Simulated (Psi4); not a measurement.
# SiCNCl2F (SMILES N#C[Si](F)(Cl)Cl) at SCAN/def2-SVP, part 2 of 2

Psi4 1.11. Earlier steps stand in the parts before.

## 3. The triplet, same level

job.inp reads:

```
memory 1600 mb

molecule {
  0 3
  N      1.752600    -1.361000     1.114200
  C      0.923100    -0.763300     0.585900
  Si    -0.381900     0.210300    -0.249400
  F     -1.471500    -0.801900    -0.758800
  Cl     0.422900     1.177100    -1.812500
  Cl    -1.203100     1.474700     1.074300
  units angstrom
  symmetry c1
}

set basis def2-SVP
set reference uks
set puream true
set scf_type pk
set dft_radial_points 50
set dft_spherical_points 194
set maxiter 100

energy_value, wavefunction = energy('scan', return_wfn=True)
print_variables()
```

Launch:

```sh
$ psi4 -n 1 job.inp job.out
```

job.out:

```text
Psi4 1.11 release

   => Loading Basis Set <=

    Name: DEF2-SVP
    Role: ORBITAL
    Keyword: BASIS

         ---------------------------------------------------------
                                   SCF
                              UKS Reference
                        1 Threads,   1525 MiB Core
         ---------------------------------------------------------

  ==> Geometry <==

    Molecular point group: c1
    Full point group: C1

    Geometry (in Angstrom), charge = 0, multiplicity = 3:

       Center              X                  Y                   Z               Mass
    ------------   -----------------  -----------------  -----------------  -----------------
         N            1.964642225736    -1.746970121470     1.286149935892    14.003074004430
         C            1.135142225736    -1.149270121470     0.757849935892    12.000000000000
         SI          -0.169857774264    -0.175670121470    -0.077450064108    27.976926534650
         F           -1.259457774264    -1.187870121470    -0.586850064108    18.998403162730
         CL           0.634942225736     0.791129878530    -1.640550064108    34.968852682000
         CL          -0.991057774264     1.088729878530     1.246249935892    34.968852682000

  Running in c1 symmetry.

  Rotational constants: A =      0.06070  B =      0.05809  C =      0.04220 [cm^-1]
  Rotational constants: A =   1819.63643  B =   1741.47585  C =   1265.24251 [MHz]
  Nuclear repulsion =  414.637220120483050

  Charge       = 0
  Multiplicity = 3
  Electrons    = 70
  Nalpha       = 36
  Nbeta        = 34

  ==> Algorithm <==

  SCF Algorithm Type is PK.
  DIIS enabled.
  MOM disabled.
  Fractional occupation disabled.
  Guess Type is SAD.
  Energy threshold   = 1.00e-06
  Density threshold  = 1.00e-06
  Integral threshold = 1.00e-12

  ==> Primary Basis <==

  Basis Set: DEF2-SVP
    Blend: DEF2-SVP
    Number of shells: 42
    Number of basis functions: 96
    Number of Cartesian functions: 102
    Spherical Harmonics?: true
    Max angular momentum: 2

  ==> DFT Potential <==

   => LibXC <=

    Version 7.1.2

   => Composite Functional: SCAN <=

    Deriv               =              1
    GGA                 =           TRUE
    Meta                =           TRUE

    Exchange Hybrid     =          FALSE
    MP2 Hybrid          =          FALSE

   => Exchange Functionals <=

    1.0000   XC_MGGA_X_SCAN

   => Correlation Functionals <=

    1.0000   XC_MGGA_C_SCAN

   => LibXC Density Thresholds  <==

    XC_MGGA_C_SCAN:  1.00E-15
    XC_MGGA_X_SCAN:  1.00E-15

   => Molecular Quadrature <=

    Radial Scheme          =       TREUTLER
    Pruning Scheme         =           NONE
    Nuclear Scheme         =       TREUTLER

    Blocking Scheme        =         OCTREE
    BS radius alpha        =              1
    Pruning alpha          =              1
    Radial Points          =             50
    Spherical Points       =            194
    Total Points           =          55537
    Total Blocks           =            503
    Max Points             =            256
    Max Functions          =             92
    Weights Tolerance      =       1.00E-15

  ==> Integral Setup <==

  Using in-core PK algorithm.
   Calculation information:
      Number of atoms:                   6
      Number of AO shells:              42
      Number of primitives:             90
      Number of atomic orbitals:       102
      Number of basis functions:        96

      Integral cutoff                 1.00e-12
      Number of threads:                 1

  Performing in-core PK
  Using 21682992 doubles for integral storage.
  We computed 313722 shell quartets total.
  Whereas there are 408156 unique shell quartets.

  ==> DiskJK: Disk-Based J/K Matrices <==

    J tasked:                  Yes
    K tasked:                   No
    wK tasked:                  No
    Memory [MiB]:              865
    Schwarz Cutoff:          1E-12

  Cached 100.0% of DFT collocation blocks in 0.272 [GiB].

  Minimum eigenvalue in the overlap matrix is 3.9117973543E-03.
  Reciprocal condition number of the overlap matrix is 9.8750179720E-04.
    Using symmetric orthogonalization.

  ==> Pre-Iterations <==

  SCF Guess: Superposition of Atomic Densities via on-the-fly atomic UHF (no occupation information).

   -------------------------
    Irrep   Nso     Nmo
   -------------------------
     A         96      96
   -------------------------
    Total      96      96
   -------------------------

  ==> Iterations <==

                        Total Energy        Delta E     RMS |[F,P]|

   @UKS iter SAD: -1401.95880928739984   -1.40196e+03   0.00000e+00
   @UKS iter   1: -1401.50760652542931    4.51203e-01   8.75308e-03 ADIIS/DIIS
   @UKS iter   2: -1392.88857253473225    8.61903e+00   2.83503e-02 ADIIS/DIIS
   @UKS iter   3: -1401.75262563646334   -8.86405e+00   7.09311e-03 ADIIS/DIIS
   @UKS iter   4: -1401.95490751236207   -2.02282e-01   3.56819e-03 ADIIS/DIIS
   @UKS iter   5: -1402.01818690402752   -6.32794e-02   9.61954e-04 ADIIS/DIIS
   @UKS iter   6: -1402.02385491884434   -5.66801e-03   4.36662e-04 ADIIS/DIIS
   @UKS iter   7: -1402.02463397977840   -7.79061e-04   2.29380e-04 ADIIS/DIIS
   @UKS iter   8: -1402.02487643938980   -2.42460e-04   9.65220e-05 DIIS
   @UKS iter   9: -1402.02492408484522   -4.76455e-05   4.21212e-05 DIIS
   @UKS iter  10: -1402.02493820079803   -1.41160e-05   1.51621e-05 DIIS
   @UKS iter  11: -1402.02494120293613   -3.00214e-06   6.98289e-06 DIIS
   @UKS iter  12: -1402.02494257760418   -1.37467e-06   3.23868e-06 DIIS
   @UKS iter  13: -1402.02494285490025   -2.77296e-07   1.38115e-06 DIIS
   @UKS iter  14: -1402.02494288755111   -3.26509e-08   4.19214e-07 DIIS
  Energy and wave function converged.

  ==> Post-Iterations <==

   Electrons on quadrature grid:
      Nalpha   =   35.9999848893 ; deviation = -1.511e-05
      Nbeta    =   33.9999892148 ; deviation = -1.079e-05
      Ntotal   =   69.9999741041 ; deviation = -2.590e-05

   @Spin Contamination Metric:   5.867845496E-03
   @S^2 Expected:                2.000000000E+00
   @S^2 Observed:                2.005867845E+00
   @S   Expected:                1.000000000E+00
   @S   Observed:                1.000000000E+00

    Orbital Energies [Eh]
    ---------------------

    Alpha Occupied:

       1A   -101.289367     2A   -101.289311     3A    -65.884012
       4A    -24.549853     5A    -14.239597     6A    -10.146649
       7A     -9.385051     8A     -9.385027     9A     -7.131938
      10A     -7.131925    11A     -7.128131    12A     -7.128114
      13A     -7.127369    14A     -7.127358    15A     -5.357179
      16A     -3.700555    17A     -3.699214    18A     -3.698249
      19A     -1.172096    20A     -0.969670    21A     -0.846153
      22A     -0.821757    23A     -0.596890    24A     -0.504764
      25A     -0.470531    26A     -0.455887    27A     -0.445505
      28A     -0.421325    29A     -0.403642    30A     -0.385645
      31A     -0.385064    32A     -0.355316    33A     -0.346000
      34A     -0.336466    35A     -0.326558    36A     -0.140675

    Alpha Virtual:

      37A     -0.084272    38A     -0.007538    39A      0.046664
      40A      0.066570    41A      0.092278    42A      0.109484
      43A      0.210419    44A      0.273605    45A      0.353591
      46A      0.355273    47A      0.383304    48A      0.467167
      49A      0.467462    50A      0.503366    51A      0.513357
      52A      0.524886    53A      0.591822    54A      0.600494
      55A      0.620540    56A      0.652803    57A      0.683910
      58A      0.708224    59A      0.715524    60A      0.719312
      61A      0.721238    62A      0.744340    63A      0.766954
      64A      0.785377    65A      0.817775    66A      0.850436
      67A      0.859165    68A      0.918010    69A      0.943897
      70A      0.952740    71A      0.965050    72A      0.978511
      73A      1.005684    74A      1.052198    75A      1.148829
      76A      1.254171    77A      1.280135    78A      1.325566
      79A      1.388959    80A      1.459982    81A      1.516277
      82A      1.537947    83A      1.599655    84A      1.647584
      85A      1.744251    86A      2.158397    87A      2.173242
      88A      2.615667    89A      2.801034    90A      2.854203
      91A      3.033139    92A      3.035215    93A      3.128569
      94A      3.144884    95A      3.311087    96A      3.556063

    Beta Occupied:

       1A   -101.288943     2A   -101.288887     3A    -65.883780
       4A    -24.548117     5A    -14.195629     6A    -10.130528
       7A     -9.383911     8A     -9.383887     9A     -7.131467
      10A     -7.131456    11A     -7.127062    12A     -7.127052
      13A     -7.126368    14A     -7.126351    15A     -5.357581
      16A     -3.700490    17A     -3.698985    18A     -3.698420
      19A     -1.169808    20A     -0.900649    21A     -0.844248
      22A     -0.820436    23A     -0.573806    24A     -0.492137
      25A     -0.457534    26A     -0.454655    27A     -0.409824
      28A     -0.401228    29A     -0.376801    30A     -0.361586
      31A     -0.353113    32A     -0.341280    33A     -0.333718
      34A     -0.325219

    Beta Virtual:

      35A     -0.292889    36A     -0.074372    37A     -0.030270
      38A     -0.000343    39A      0.070952    40A      0.105822
      41A      0.113712    42A      0.114434    43A      0.224265
      44A      0.277246    45A      0.355933    46A      0.389331
      47A      0.405928    48A      0.474045    49A      0.480412
      50A      0.529258    51A      0.534631    52A      0.563349
      53A      0.596634    54A      0.619335    55A      0.636201
      56A      0.661351    57A      0.688672    58A      0.710557
      59A      0.719573    60A      0.721800    61A      0.724378
      62A      0.756706    63A      0.792338    64A      0.807751
      65A      0.848968    66A      0.868366    67A      0.886812
      68A      0.930609    69A      0.947146    70A      0.955184
      71A      0.981366    72A      0.981668    73A      1.014302
      74A      1.061163    75A      1.167181    76A      1.257859
      77A      1.284900    78A      1.332551    79A      1.393449
      80A      1.463899    81A      1.599666    82A      1.608673
      83A      1.650009    84A      1.655392    85A      1.755400
      86A      2.250337    87A      2.263207    88A      2.648411
      89A      2.851316    90A      2.869907    91A      3.036543
      92A      3.038862    93A      3.131976    94A      3.151651
      95A      3.313855    96A      3.560564

    Final Occupation by Irrep:
              A
    DOCC [    34 ]
    SOCC [     2 ]
    NA   [    36 ]
    NB   [    34 ]

  @UKS Final Energy: -1402.02494288755111

   => Energetics <=

    Nuclear Repulsion Energy =            414.6372201204830503
    One-Electron Energy =               -2760.6939790225633260
    Two-Electron Energy =                1044.4017260760651880
    DFT Exchange-Correlation Energy =    -100.3699100615361033
    Empirical Dispersion Energy =           0.0000000000000000
    VV10 Nonlocal Energy =                  0.0000000000000000
    Total Energy =                      -1402.0249428875511057

  UHF NO Occupations:
  HONO-2 :   34  A 1.9984737
  HONO-1 :   35  A 1.0000000
  HONO-0 :   36  A 1.0000000
  LUNO+0 :   37  A 0.0015263
  LUNO+1 :   38  A 0.0008766
  LUNO+2 :   39  A 0.0003247
  LUNO+3 :   40  A 0.0000879

Computation Completed

Properties will be evaluated at   0.000000,   0.000000,   0.000000 [a0]

Properties computed using the SCF density matrix

 Multipole Moments:

 ------------------------------------------------------------------------------------
     Multipole            Electronic (a.u.)      Nuclear  (a.u.)        Total (a.u.)
 ------------------------------------------------------------------------------------

 L = 1.  Multiply by 2.5417464519 to convert [e a0] to [Debye]
 Dipole X            :         -1.6607401            1.5047054           -0.1560347
 Dipole Y            :          0.9567565           -0.5990592            0.3576973
 Dipole Z            :         -1.0335129            0.9091388           -0.1243741
 Magnitude           :                                                    0.4095889

 ------------------------------------------------------------------------------------

	total time  =          9 seconds =       0.15 minutes

  Variable Map:
  ----------------------------------------------------------------------------
  "CURRENT ENERGY"              =>   -1402.024942887551
  "CURRENT REFERENCE ENERGY"    =>   -1402.024942887551
  "DD SOLVATION ENERGY"         =>       0.000000000000
  "DFT FUNCTIONAL TOTAL ENERGY" =>   -1402.024942887551
  "DFT TOTAL ENERGY"            =>   -1402.024942887551
  "DFT VV10 ENERGY"             =>       0.000000000000
  "DFT XC ENERGY"               =>    -100.369910061536
  "GRID ELECTRONS ALPHA"        =>      35.999984889342
  "GRID ELECTRONS BETA"         =>      33.999989214773
  "GRID ELECTRONS TOTAL"        =>      69.999974104115
  "NUCLEAR REPULSION ENERGY"    =>     414.637220120483
  "ONE-ELECTRON ENERGY"         =>   -2760.693979022563
  "PCM POLARIZATION ENERGY"     =>       0.000000000000
  "PE ENERGY"                   =>       0.000000000000
  "SCF ITERATION ENERGY"        =>   -1402.024942887551
  "SCF ITERATIONS"              =>      14.000000000000
  "SCF TOTAL ENERGY"            =>   -1402.024942887551
  "TWO-ELECTRON ENERGY"         =>    1044.401726076065
  "XC GRID RADIAL POINTS"       =>      50.000000000000
  "XC GRID SPHERICAL POINTS"    =>     194.000000000000
  "XC GRID TOTAL POINTS"        =>   55537.000000000000

  Array Variable Map:
  ----------------------------------------------------------------------------
  "CURRENT DIPOLE"              =>      -0.156034666532 ... -0.124374102211 1 by 3
  "SCF DIPOLE"                  =>      -0.156034666532 ... -0.124374102211 1 by 3
  "SCF TOTAL ENERGIES"          =>   -1401.958809287400 ... -1402.024942887551 1 by 15

    Psi4 run time: 0:00:09.68
```

Wall time 11 s (1 thread of Intel Xeon Platinum 8259CL at 2.50GHz (Skylake/Cascade Lake), shared host); peak memory 0.64 GiB.

## 4. Results

What follows sums up all 2 parts.

Level: SCAN/def2-SVP.

| quantity | value |
| --- | --- |
| singlet: total energy | -1402.24137 Eh |
| singlet: dipole moment | 2.13 D |
| singlet: HOMO energy | -9.07 eV |
| singlet: LUMO energy | -2.07 eV |
| singlet: HOMO–LUMO gap | 6.99 eV |
| triplet: total energy | -1402.02494 Eh |
| triplet: dipole moment | 1.04 D |
| triplet: HOMO energy (highest over α and β) | -3.83 eV |
| triplet: ⟨S²⟩ | 2.006 |
| vertical energy of the triplet above the singlet | 5.889 eV |

At this shape the triplet lies 5.89 eV (568 kJ/mol) above the singlet.
